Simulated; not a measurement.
# C2H10AlNO: two geometries relaxed, part 3 of 3

Aim: relax the geometries before and after the reaction (exchange4), and see whether they are two minima and how far apart in energy. Meant to form: Al1–O7, H6–N2; to break: Al1–N2, H6–O7. The start is a guess near the saddle point, from which both ends are pulled out.

RKS PBE0-D4/6-31G. Earlier steps stand in the parts before.

## 7. End point B

It starts where the restrained run ended.

input.yaml

```yaml
crystal:
  periodic: [false, false, false]
  atoms:
    - { symbol: Al, position_ang: [-0.655257, 1.544374, 1.062146] }
    - { symbol: "N", position_ang: [-0.415032, -0.526204, -1.362961] }
    - { symbol: C, position_ang: [0.130907, -0.035093, -2.619619] }
    - { symbol: H, position_ang: [-0.158375, 2.801117, 0.210876] }
    - { symbol: H, position_ang: [-2.087279, 1.354334, 1.76826] }
    - { symbol: H, position_ang: [0.251214, -0.63051, -0.59965] }
    - { symbol: O, position_ang: [0.630073, 0.301767, 1.438277] }
    - { symbol: C, position_ang: [0.62792, -0.749793, 2.405409] }
    - { symbol: H, position_ang: [-1.06743, -1.295193, -1.434739] }
    - { symbol: H, position_ang: [-0.68253, 0.279129, -3.283466] }
    - { symbol: H, position_ang: [0.749269, 0.846953, -2.421972] }
    - { symbol: H, position_ang: [0.750358, -0.768176, -3.163298] }
    - { symbol: H, position_ang: [1.048085, -0.401241, 3.362082] }
    - { symbol: H, position_ang: [-0.383237, -1.149609, 2.600007] }
    - { symbol: H, position_ang: [1.261215, -1.571756, 2.038747] }
basis:
  gaussian: { orbitals: "6-31G" }
hamiltonian:
  xc: pbe0
  dispersion: d4
relax:
  f_tol: 0.03
  max_steps: 50
output:
  orbitals: {}
```

Started as:

```sh
> dft run input.yaml --threads 1 --pin off --max-ram 2048MiB --backend cpu --events-out ev --progress --plain --runs-dir out
```

The log of the run, shortened:

```text
Warning: RAYON_NUM_THREADS=1 ignored (pool sized by the plan → 1); use --threads N
[...]
Functional definition: PBE0
[...]
1009 factors; integrals over basis functions are off by at most 1.6e-4 eV
[...]
mean field -12358.83222632 eV, -454.1787071999 hartree, gradient 1.9e-5 eV, S^2 0.000000; 0 other end points of the search recorded, 0 dependent functions left out
[...]
reference -12358.83225883 eV, -454.1787083947 hartree; 25, 25 occupied and 44, 44 virtual orbitals, 1009 factors
[...]
relax step  13: F+E_penalty+E_count = -12360.26438884 eV  Δ(F+E_penalty+E_count) = -6.601e-3 eV  max|allowed force component| = 1.481e-1 eV/Å  Δτ_max = 0.1666 Å  (27 SCF iters, accepted)
[...]
relax step  14: F+E_penalty+E_count = -12360.26386085 eV  Δ(F+E_penalty+E_count) = +5.280e-4 eV  max|allowed force component| = 2.345e-1 eV/Å  Δτ_max = 0.0794 Å  (29 SCF iters, rejected (line search))
[...]
1009 factors; integrals over basis functions are off by at most 1.6e-4 eV
```

## 8. The output, continued: end point B relaxed

Output, continued:

```text
mean field -12360.04933645 eV, -454.2234351720 hartree, gradient 7.1e-6 eV, S^2 0.000000; 0 other end points of the search recorded, 0 dependent functions left out
the calculation of the forces begins
reference -12360.04936874 eV, -454.2234363588 hartree; 25, 25 occupied and 44, 44 virtual orbitals, 1009 factors
relax step  15: F+E_penalty+E_count = -12360.27001508 eV  Δ(F+E_penalty+E_count) = -5.626e-3 eV  max|allowed force component| = 3.978e-2 eV/Å  Δτ_max = 0.0393 Å  (30 SCF iters, accepted)
these checks for a lower state are left out or cut short: starts, cluster_reference, orbital_swaps, neighbouring_geometries, increment
1009 factors; integrals over basis functions are off by at most 1.6e-4 eV
mean field -12360.04739319 eV, -454.2233637588 hartree, gradient 7.8e-6 eV, S^2 0.000000; 0 other end points of the search recorded, 0 dependent functions left out
the calculation of the forces begins
reference -12360.04742542 eV, -454.2233649431 hartree; 25, 25 occupied and 44, 44 virtual orbitals, 1009 factors
relax step  16: F+E_penalty+E_count = -12360.26820405 eV  Δ(F+E_penalty+E_count) = +1.811e-3 eV  max|allowed force component| = 2.847e-1 eV/Å  Δτ_max = 0.0678 Å  (26 SCF iters, rejected (line search))
these checks for a lower state are left out or cut short: starts, cluster_reference, orbital_swaps, neighbouring_geometries, increment
1009 factors; integrals over basis functions are off by at most 1.6e-4 eV
mean field -12360.05137290 eV, -454.2235100105 hartree, gradient 7.1e-6 eV, S^2 0.000000; 0 other end points of the search recorded, 0 dependent functions left out
the calculation of the forces begins
reference -12360.05140519 eV, -454.2235111968 hartree; 25, 25 occupied and 44, 44 virtual orbitals, 1009 factors
relax step  17: F+E_penalty+E_count = -12360.27190269 eV  Δ(F+E_penalty+E_count) = -1.888e-3 eV  max|allowed force component| = 2.732e-2 eV/Å  Δτ_max = 0.0330 Å  (30 SCF iters, accepted)
these checks for a lower state are left out or cut short: starts, cluster_reference, orbital_swaps, neighbouring_geometries, increment
1009 factors; integrals over basis functions are off by at most 1.6e-4 eV
mean field evaluation 128: about -12359.9913 eV, gradient 1.8e0 eV
mean field -12360.05254194 eV, -454.2235529718 hartree, gradient 7.3e-6 eV, S^2 0.000000; 0 other end points of the search recorded, 0 dependent functions left out
the calculation of the forces begins
reference -12360.05257418 eV, -454.2235541566 hartree; 25, 25 occupied and 44, 44 virtual orbitals, 1009 factors
relax step  18: F+E_penalty+E_count = -12360.27314623 eV  Δ(F+E_penalty+E_count) = -1.244e-3 eV  max|allowed force component| = 4.167e-2 eV/Å  Δτ_max = 0.0482 Å  (29 SCF iters, accepted)
these checks for a lower state are left out or cut short: starts, cluster_reference, orbital_swaps, neighbouring_geometries, increment
1009 factors; integrals over basis functions are off by at most 1.6e-4 eV
mean field -12360.05315214 eV, -454.2235753960 hartree, gradient 7.5e-6 eV, S^2 0.000000; 0 other end points of the search recorded, 0 dependent functions left out
the calculation of the forces begins
reference -12360.05318433 eV, -454.2235765791 hartree; 25, 25 occupied and 44, 44 virtual orbitals, 1009 factors
relax step  19: F+E_penalty+E_count = -12360.27389227 eV  Δ(F+E_penalty+E_count) = -7.460e-4 eV  max|allowed force component| = 3.142e-2 eV/Å  Δτ_max = 0.0455 Å  (29 SCF iters, accepted)
these checks for a lower state are left out or cut short: starts, cluster_reference, orbital_swaps, neighbouring_geometries, increment
1009 factors; integrals over basis functions are off by at most 1.6e-4 eV
mean field -12360.05343512 eV, -454.2235857957 hartree, gradient 7.7e-6 eV, S^2 0.000000; 0 other end points of the search recorded, 0 dependent functions left out
the calculation of the forces begins
reference -12360.05346730 eV, -454.2235869780 hartree; 25, 25 occupied and 44, 44 virtual orbitals, 1009 factors
relax step  20: F+E_penalty+E_count = -12360.27442060 eV  Δ(F+E_penalty+E_count) = -5.283e-4 eV  max|allowed force component| = 3.964e-2 eV/Å  Δτ_max = 0.0456 Å  (26 SCF iters, accepted)
these checks for a lower state are left out or cut short: starts, cluster_reference, orbital_swaps, neighbouring_geometries, increment
1009 factors; integrals over basis functions are off by at most 1.6e-4 eV
mean field -12360.05373242 eV, -454.2235967212 hartree, gradient 7.8e-6 eV, S^2 0.000000; 0 other end points of the search recorded, 0 dependent functions left out
the calculation of the forces begins
reference -12360.05376458 eV, -454.2235979029 hartree; 25, 25 occupied and 44, 44 virtual orbitals, 1009 factors
relax step  21: F+E_penalty+E_count = -12360.27483564 eV  Δ(F+E_penalty+E_count) = -4.150e-4 eV  max|allowed force component| = 4.171e-2 eV/Å  Δτ_max = 0.0533 Å  (26 SCF iters, accepted)
these checks for a lower state are left out or cut short: starts, cluster_reference, orbital_swaps, neighbouring_geometries, increment
1009 factors; integrals over basis functions are off by at most 1.6e-4 eV
mean field evaluation 160: about -12360.0536 eV, gradient 1.7e-4 eV
mean field -12360.05360522 eV, -454.2235920465 hartree, gradient 8.0e-6 eV, S^2 0.000000; 0 other end points of the search recorded, 0 dependent functions left out
the calculation of the forces begins
reference -12360.05363737 eV, -454.2235932280 hartree; 25, 25 occupied and 44, 44 virtual orbitals, 1009 factors
relax step  22: F+E_penalty+E_count = -12360.27496475 eV  Δ(F+E_penalty+E_count) = -1.291e-4 eV  max|allowed force component| = 5.040e-2 eV/Å  Δτ_max = 0.0307 Å  (27 SCF iters, accepted)
these checks for a lower state are left out or cut short: starts, cluster_reference, orbital_swaps, neighbouring_geometries, increment
1009 factors; integrals over basis functions are off by at most 1.6e-4 eV
mean field -12360.05382970 eV, -454.2236002959 hartree, gradient 1.6e-5 eV, S^2 0.000000; 0 other end points of the search recorded, 0 dependent functions left out
the calculation of the forces begins
reference -12360.05386184 eV, -454.2236014771 hartree; 25, 25 occupied and 44, 44 virtual orbitals, 1009 factors
relax step  23: F+E_penalty+E_count = -12360.27514929 eV  Δ(F+E_penalty+E_count) = -1.845e-4 eV  max|allowed force component| = 2.820e-2 eV/Å  Δτ_max = 0.0110 Å  (21 SCF iters, accepted)
1009 factors; integrals over basis functions are off by at most 1.6e-4 eV
mean field -12360.05382970 eV, -454.2236002959 hartree, gradient 1.6e-5 eV, S^2 0.000000; 1 other end points of the search recorded, 0 dependent functions left out
the calculation of the forces begins
reference -12360.05386184 eV, -454.2236014771 hartree; 25, 25 occupied and 44, 44 virtual orbitals, 1009 factors
Total energy: -12360.27518143 eV, -454.2317348221 hartree
Atom 0 at    -0.749400     0.766863     0.435369 Å, force    -0.001294    -0.005990     0.011574 eV/Å
Atom 1 at    -0.484402    -0.366720    -1.233565 Å, force     0.000874    -0.001484    -0.023621 eV/Å
Atom 2 at     0.159583     0.295287    -2.391428 Å, force    -0.002990     0.022047     0.021074 eV/Å
Atom 3 at    -0.085165     2.201900     0.072120 Å, force     0.001260    -0.002002    -0.006294 eV/Å
Atom 4 at    -2.339446     0.713570     0.760671 Å, force     0.001441    -0.000777    -0.002964 eV/Å
Atom 5 at     0.133343    -1.038609    -0.760193 Å, force    -0.009552     0.016665    -0.003400 eV/Å
Atom 6 at     0.287301    -0.441819     1.250097 Å, force     0.005843    -0.001078     0.010401 eV/Å
Atom 7 at     0.761551    -0.634718     2.571343 Å, force    -0.008580     0.008403    -0.003618 eV/Å
Atom 8 at    -1.351710    -0.832685    -1.493629 Å, force     0.012190     0.007183     0.003161 eV/Å
Atom 9 at    -0.511615     1.059080    -2.790640 Å, force     0.022767    -0.024943     0.012937 eV/Å
Atom 10 at     1.069534     0.792663    -2.049243 Å, force    -0.028198    -0.015618    -0.013208 eV/Å
Atom 11 at     0.409436    -0.417096    -3.183774 Å, force     0.001231     0.004264    -0.000695 eV/Å
Atom 12 at     1.400232     0.196624     2.906894 Å, force    -0.004409    -0.008694    -0.001422 eV/Å
Atom 13 at    -0.060788    -0.742554     3.295189 Å, force     0.008849     0.000378    -0.005911 eV/Å
Atom 14 at     1.361448    -1.551688     2.610889 Å, force     0.000567     0.001647     0.001985 eV/Å
Dipole moment:     0.116872    -0.415699    -0.730542 e Å
```

Wall time 1.7 min (1 thread of Arm Neoverse V2, shared host); peak memory 0.17 GiB.

The steps of the relaxation:

```csv
step,energy from step 1 (eV),largest force component (eV/Å)
1,0.0000,1.3010
2,-0.2307,0.7008
3,-0.4673,0.5632
4,-0.7347,0.5148
5,-0.9888,0.4206
6,-1.0904,0.1549
7,-1.1555,0.2732
8,-1.1870,0.2863
9x,-1.1839,0.6294
10,-1.2127,0.0721
11,-1.2238,0.2040
12,-1.2281,0.4282
13,-1.2347,0.1481
14x,-1.2342,0.2345
15,-1.2403,0.0398
16x,-1.2385,0.2847
17,-1.2422,0.0273
18,-1.2435,0.0417
19,-1.2442,0.0314
20,-1.2447,0.0396
21,-1.2452,0.0417
22,-1.2453,0.0504
23,-1.2455,0.0282
```

Step 1 is the start. 3 steps were tried and not accepted (marked x).

After: Bond lengths: Al1–N2 2.035 Å, N2–C3 1.481 Å, Al1–H4 1.622 Å, Al1–H5 1.624 Å, N2–H6 1.028 Å, Al1–O7 1.789 Å, O7–C8 1.417 Å, N2–H9 1.018 Å, C3–H10 1.092 Å, C3–H11 1.092 Å, C3–H12 1.094 Å, C8–H13 1.101 Å, C8–H14 1.101 Å, C8–H15 1.096 Å. Angles (14 of 25 angles, heavy atoms first): Al1–N2–C3 116.7°, N2–Al1–O7 85.5°, Al1–O7–C8 135.3°, Al1–N2–H6 93.7°, Al1–N2–H9 110.7°, C3–N2–H6 113.0°, C3–N2–H9 112.0°, N2–Al1–H4 104.8°, N2–Al1–H5 105.9°, H4–Al1–O7 117.5°, H5–Al1–O7 117.0°, N2–C3–H10 109.3°, N2–C3–H11 108.7°, N2–C3–H12 112.0°.

Pairs that crossed the distance rule for bonds on the way: came closer Al1–N2.

## 9. What came out

The summary covers parts 1 to 3.

```
                           quantity                     value
                              end A  26 moves, 1.676 eV lower
                              end B  19 moves, 1.245 eV lower
largest difference between the ends                    0.12 Å
            end B relative to end A                 -0.000 eV
```

In words: Both starts fell into the same minimum (no atom differs by more than 0.12 Å), so from this start no second minimum was found and no band was run; another arrangement could still be one. In so small a basis the energies are only a sketch.
